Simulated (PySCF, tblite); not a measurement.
# C₆H₄BClO: geometry, infrared bands and NMR shifts

What infrared bands and NMR shifts should C₆H₄BClO (`C#CC1=CO/C(=C\Cl)B1`) show?

Computed with tblite 0.8.0 and PySCF 2.14.0, with density-fitted response routines of our own, on a single molecule in the gas phase. Atoms count from 0, in the outputs and in this text.

## 1. Starting geometry

13 atoms, charge 0, multiplicity 1; geometry from: force field or distance geometry start.

Bonds of the start (Å): C0–C1 1.19, C1–C2 1.45, C2–C3 1.32, C3–O4 1.39, O4–C5 1.39, C5–C6 1.34, C6–Cl7 1.76, C5–B8 1.54, B8–C2 1.55, C0–H9 1.07, C3–H10 1.09, C6–H11 1.08, B8–H12 1.19.

## 2. Geometry optimisation with GFN2-xTB

Job settings and geometry (Å):

```
{"job": {"kind": "relax", "xc": "GFN2-xTB", "basis": "xTB"}, "charge": 0, "multiplicity": 1}
C     -3.469300    -0.289900     0.601900
C     -2.289500    -0.287800     0.422000
C     -0.853200    -0.302000     0.231100
C     -0.106100    -1.384000     0.181800
O      1.240800    -1.106600    -0.014500
C      1.412000     0.267400    -0.139300
C      2.587300     0.868600    -0.347400
Cl     4.067600    -0.067300    -0.490100
B      0.040800     0.947800     0.018400
H     -4.529700    -0.283400     0.757400
H     -0.486800    -2.400400     0.308700
H      2.639900     1.940800    -0.420500
H     -0.258300     2.097300    -0.005800
```

The run is started by

```bash
> OMP_NUM_THREADS=1 python probes_run.py task.json out
```

This one command runs all jobs of the session in turn.

The program printed:

```text
step      E/eV     max force
  0    -669.76756    3.655
  1    -669.82208    4.440
  2    -669.92398    2.233
  3    -669.98276    0.936
  4    -670.00901    0.594
  5    -670.03730    0.242
  6    -670.04093    0.215
  7    -670.04596    0.154
  8    -670.04853    0.151
  9    -670.05061    0.102
 10    -670.05133    0.073
 11    -670.05186    0.068
 12    -670.05241    0.080
 13    -670.05305    0.071
 14    -670.05357    0.056
 15    -670.05391    0.055
 16    -670.05421    0.071
 17    -670.05461    0.075
 18    -670.05515    0.067
 19    -670.05577    0.091
 20    -670.05629    0.086
 21    -670.05661    0.055
 22    -670.05683    0.038
 23    -670.05702    0.040
 24    -670.05720    0.036
 25    -670.05736    0.033
 26    -670.05747    0.024
 27    -670.05756    0.026
 28    -670.05765    0.028
 29    -670.05774    0.029
 30    -670.05783    0.031
 31    -670.05792    0.031
 32    -670.05801    0.028
 33    -670.05809    0.026
 34    -670.05817    0.026
 35    -670.05825    0.026
 36    -670.05836    0.030
 37    -670.05849    0.032
 38    -670.05860    0.027
 39    -670.05866    0.013
 40    -670.05868    0.013
 41    -670.05869    0.012
 42    -670.05871    0.014
 43    -670.05872    0.009
```

Step by step: (not every step is listed)

```
step  energy from step 0 (eV)  largest force (eV/Å)
   0                   0.0000                3.6550
   1                  -0.0545                4.4403
   2                  -0.1564                2.2330
   3                  -0.2152                0.9363
   4                  -0.2414                0.5937
   5                  -0.2697                0.2419
   6                  -0.2734                0.2153
   7                  -0.2784                0.1540
   8                  -0.2810                0.1508
  11                  -0.2843                0.0683
  14                  -0.2860                0.0558
  17                  -0.2871                0.0752
  20                  -0.2887                0.0865
  23                  -0.2895                0.0403
  26                  -0.2899                0.0243
  29                  -0.2902                0.0293
  32                  -0.2904                0.0282
  35                  -0.2907                0.0260
  38                  -0.2910                0.0266
  39                  -0.2911                0.0133
  40                  -0.2911                0.0125
  41                  -0.2911                0.0123
  42                  -0.2912                0.0137
  43                  -0.2912                0.0088
```

Close pairs (by a distance rule), those that changed most:

```
  bond  before (Å)  after (Å)  change (Å)
C6–Cl7       1.757      1.708      -0.049
 C2–C3       1.316      1.363      +0.047
 C3–O4       1.389      1.344      -0.045
 C1–C2       1.449      1.409      -0.040
B8–H12       1.188      1.161      -0.027
 C5–B8       1.539      1.563      +0.024
 C0–H9       1.072      1.049      -0.023
 C2–B8       1.551      1.529      -0.023
```

The end geometry stands in the next job.

## 3. Harmonic vibrations with GFN2-xTB

Job settings and geometry (Å):

```
{"job": {"kind": "ir", "xc": "GFN2-xTB", "basis": "xTB"}, "charge": 0, "multiplicity": 1}
C     -3.494143    -0.341984     0.608337
C     -2.306476    -0.304879     0.434476
C     -0.915252    -0.211913     0.229063
C     -0.105090    -1.306652     0.182801
O      1.202947    -1.072440    -0.018971
C      1.378978     0.294308    -0.131663
C      2.599883     0.802249    -0.339337
Cl     4.022919    -0.131794    -0.484510
B     -0.006755     0.999964     0.021796
H     -4.530859    -0.383591     0.760764
H     -0.367405    -2.347905     0.287438
H      2.745544     1.866625    -0.428216
H     -0.228678     2.138497    -0.018298
```

The program printed:

```text
mode    cm-1     km/mol
  1      57.6      0.00
  2      96.8      0.27
  3     156.9      0.25
  4     166.4      0.02
  5     268.1      2.00
  6     318.9      1.06
  7     369.5      3.93
  8     444.8      2.06
  9     447.3      0.66
 10     538.7      3.44
 11     555.2     23.87
 12     643.3     33.09
 13     657.1     19.56
 14     707.4     38.47
 15     712.7      6.24
 16     776.2     68.25
 17     778.3     12.29
 18     821.8     12.70
 19     840.5      8.32
 20     883.0     21.96
 21     963.2      1.58
 22    1098.3     17.76
 23    1146.6    245.16
 24    1191.6    119.22
 25    1240.5     16.89
 26    1275.3     74.76
 27    1537.4    153.40
 28    1607.3    315.65
 29    2258.2     15.20
 30    2735.1    112.04
 31    3092.2      4.97
 32    3097.8     14.10
 33    3398.3      4.49
```

Which atoms move in the most intense modes:

```
cm⁻¹  km/mol                       atoms
 707    38.5  H12 36 %, B8 31 %, C2 13 %
 776    68.2  C6 55 %, Cl7 15 %, O4 15 %
1147   245.2  O4 38 %, H10 26 %, C3 18 %
1192   119.2          H11 61 %, H10 12 %
1275    74.8   C2 60 %, B8 17 %, C3 12 %
1537   153.4            C2 48 %, C3 43 %
1607   315.6            C5 58 %, C6 39 %
2735   112.0                    H12 91 %
```

## 4. NMR shieldings: PBE0/pcSseg-1

Settings changed since step 3:

```diff
@@ -1,2 +1,2 @@
-{"job": {"kind": "ir", "xc": "GFN2-xTB", "basis": "xTB"}, "charge": 0, "multiplicity": 1}
+{"job": {"kind": "nmr", "xc": "PBE0", "basis": "pcSseg-1"}, "charge": 0, "multiplicity": 1}
 C     -3.494143    -0.341984     0.608337
```

Method: GIAO PBE0/pcSseg-1 NMR shielding, non-relativistic, gas phase.

The program printed:

```text
coarse grid: 12792 points
cycle   1  E = -790.4785264416  dE =  1.675e+00  |g| = 5.422e-01  |ddm| = 3.800e+00
cycle   2  E = -790.4316185470  dE =  4.691e-02  |g| = 7.077e-01  |ddm| = 1.289e+00
cycle   3  E = -790.5459637883  dE = -1.143e-01  |g| = 1.124e-01  |ddm| = 6.987e-01
cycle   4  E = -790.5486565581  dE = -2.693e-03  |g| = 4.455e-02  |ddm| = 1.167e-01
cycle   5  E = -790.5490677368  dE = -4.112e-04  |g| = 1.615e-02  |ddm| = 4.704e-02
cycle   6  E = -790.5491223323  dE = -5.460e-05  |g| = 4.668e-03  |ddm| = 1.811e-02
cycle   7  E = -790.5491269229  dE = -4.591e-06  |g| = 1.977e-03  |ddm| = 6.210e-03
final grid: 122904 points
cycle   8  E = -790.6118250192  dE = -2.529e-05  |g| = 1.190e-02  |ddm| = 6.157e-02
cycle   9  E = -790.6117562443  dE =  6.877e-05  |g| = 2.171e-02  |ddm| = 2.486e-02
cycle  10  E = -790.6118513393  dE = -9.510e-05  |g| = 2.778e-03  |ddm| = 1.802e-02
cycle  11  E = -790.6118530728  dE = -1.734e-06  |g| = 8.078e-04  |ddm| = 2.813e-03
cycle  12  E = -790.6118532122  dE = -1.394e-07  |g| = 1.889e-04  |ddm| = 7.592e-04
cycle  13  E = -790.6118532198  dE = -7.572e-09  |g| = 8.026e-05  |ddm| = 2.410e-04
cycle  14  E = -790.6118532215  dE = -1.708e-09  |g| = 1.894e-05  |ddm| = 9.513e-05
cycle  15  E = -790.6118532216  dE = -8.254e-11  |g| = 5.920e-06  |ddm| = 2.137e-05
converged SCF energy = -790.6118532216

GIAO shielding tensors (ppm)
atom      isotropic    diamagn.    paramagn.     s11        s22        s33       span
  0 C       97.442     260.304    -162.862     35.770     50.347    206.208    170.438
  1 C      105.356     240.156    -134.800      5.797      7.941    302.330    296.534
  2 C       68.991     266.238    -197.246    -14.221     60.849    160.345    174.566
  3 C       -0.961     251.428    -252.389   -118.259     28.518     86.859    205.117
  4 O       74.484     395.660    -321.175    -49.225     34.803    237.875    287.100
  5 C       13.623     258.742    -245.119    -78.931     25.685     94.116    173.047
  6 C       44.524     251.316    -206.792    -36.116     43.551    126.138    162.254
  7 Cl     708.422    1144.456    -436.033    469.243    819.843    836.181    366.938
  8 B       49.005     189.762    -140.757     -1.894     31.433    117.475    119.368
  9 H       28.907      34.347      -5.440     24.828     25.299     36.594     11.767
 10 H       23.309      29.828      -6.519     21.412     21.610     26.904      5.493
 11 H       24.702      28.284      -3.582     20.154     24.473     29.481      9.327
 12 H       25.475      29.624      -4.149     22.485     25.885     28.055      5.571
```

Wall time 58 s (1 thread of Arm Neoverse N1, shared host); peak memory 0.81 GiB.

The references, computed at this level on geometries of the same kind, shield at (ppm): 1H TMS 31.72, 13C TMS 186.9, 17O H2O 336.1, 11B BF3·OEt2 100.1, 35Cl HCl 950. Their shielding less the atom's gives the shift. The references are single molecules in the gas phase, so shifts against H2O, NH3, PH3, H3PO4 or CFCl3 are not on the usual liquid scales and can be off by tens of ppm.

```
atoms                                                  environment  σ (ppm)  δ (ppm)  δ scaled to CDCl3
   C3                                 alkene carbon bearing oxygen     -1.0    187.9              181.5
   C5                                 alkene carbon bearing oxygen     13.6    173.3              167.2
   C6                β carbon of an enol-ether or enamine type C=C     44.5    142.4              137.1
   C2                β carbon of an enol-ether or enamine type C=C     69.0    117.9              113.2
   C0                                       terminal alkyne carbon     97.4     89.5               85.4
   C1                                                alkyne carbon    105.4     81.6               77.7
  H10                  hydrogen on an alkene carbon bearing oxygen    23.31     8.41               8.03
  H11  hydrogen on a β carbon of an enol-ether or enamine type C=C    24.70     7.01               6.72
  H12      hydrogen on a boron bonded to 2 C, in a 5-membered ring    25.48     6.24                  –
   H9                         hydrogen on a terminal alkyne carbon    28.91     2.81               2.75
   O4                                                 ether oxygen     74.5    261.6                  –
  Cl7                                         chlorine bonded to C      708      241                  –
   B8                 boron bonded to 2 C, H, in a 5-membered ring     49.0     51.1                  –
```

The scaled column applies a straight-line fit of computed shieldings to shifts measured in CDCl3, with any fitted terms for Cl, Br or S neighbours (root-mean-square error 0.16 ppm for H, 1.9 ppm for C).

The run also stored atomic charges by several schemes (e):

```
atoms  Mulliken    IAO  Hirshfeld  ESP fit
   C0     -0.47  -0.25      -0.12    -0.34
   C1      0.44  -0.02      -0.05    -0.17
   C2     -0.51  -0.21      -0.10     0.12
   C3      0.27   0.14       0.08    -0.03
   O4     -0.39  -0.26      -0.08    -0.22
   C5      0.08   0.06      -0.01     0.23
   C6     -0.15  -0.14      -0.01    -0.28
  Cl7     -0.02   0.03       0.00     0.01
   B8      0.43   0.04       0.10     0.00
```

Mayer bond orders: C0–C1 2.27, C1–C2 1.10, C2–C3 1.61, C3–O4 1.09, O4–C5 0.92, C5–C6 1.67, C6–Cl7 1.13, C5–B8 0.94, B8–C2 1.00.

Ring of atoms C2, C3, O4, C5, B8: NICS(0) -1.6, NICS(1) -4.5, NICS(1)zz -6.4 ppm (means of both faces).

## 5. Results

| quantity | value |
| --- | --- |
| strongest single infrared mode (GFN2-xTB) | 1607 cm⁻¹, 316 km/mol |
| zero-point energy (GFN2-xTB) | 49.9 kcal/mol |
| 13C shifts against TMS (PBE0/pcSseg-1) | 187.9, 173.3, 142.4, 117.9, 89.5, 81.6 ppm |
| 1H shifts against TMS (PBE0/pcSseg-1) | 8.41, 7.01, 6.24, 2.81 ppm |
| 17O shifts against H2O (PBE0/pcSseg-1) | 261.6 ppm |
| 35Cl shifts against HCl (PBE0/pcSseg-1) | 241 ppm |
| 11B shifts against BF3·OEt2 (PBE0/pcSseg-1) | 51.1 ppm |

In words: Relaxing lowered the energy by 0.291 eV in 43 steps; the close pair that moved most is C6–Cl7, from 1.757 to 1.708 Å. All 33 modes are real, so the xTB geometry is a minimum. The strongest single mode, at 1607 cm⁻¹, moves mainly C5 and C6. Unscaled tight-binding wavenumbers are off by several per cent, some by more. Its intensities can rank the bands wrongly. At PBE0/pcSseg-1: The widest tensor belongs to Cl7: span 367 ppm, with a paramagnetic part of -436 ppm.
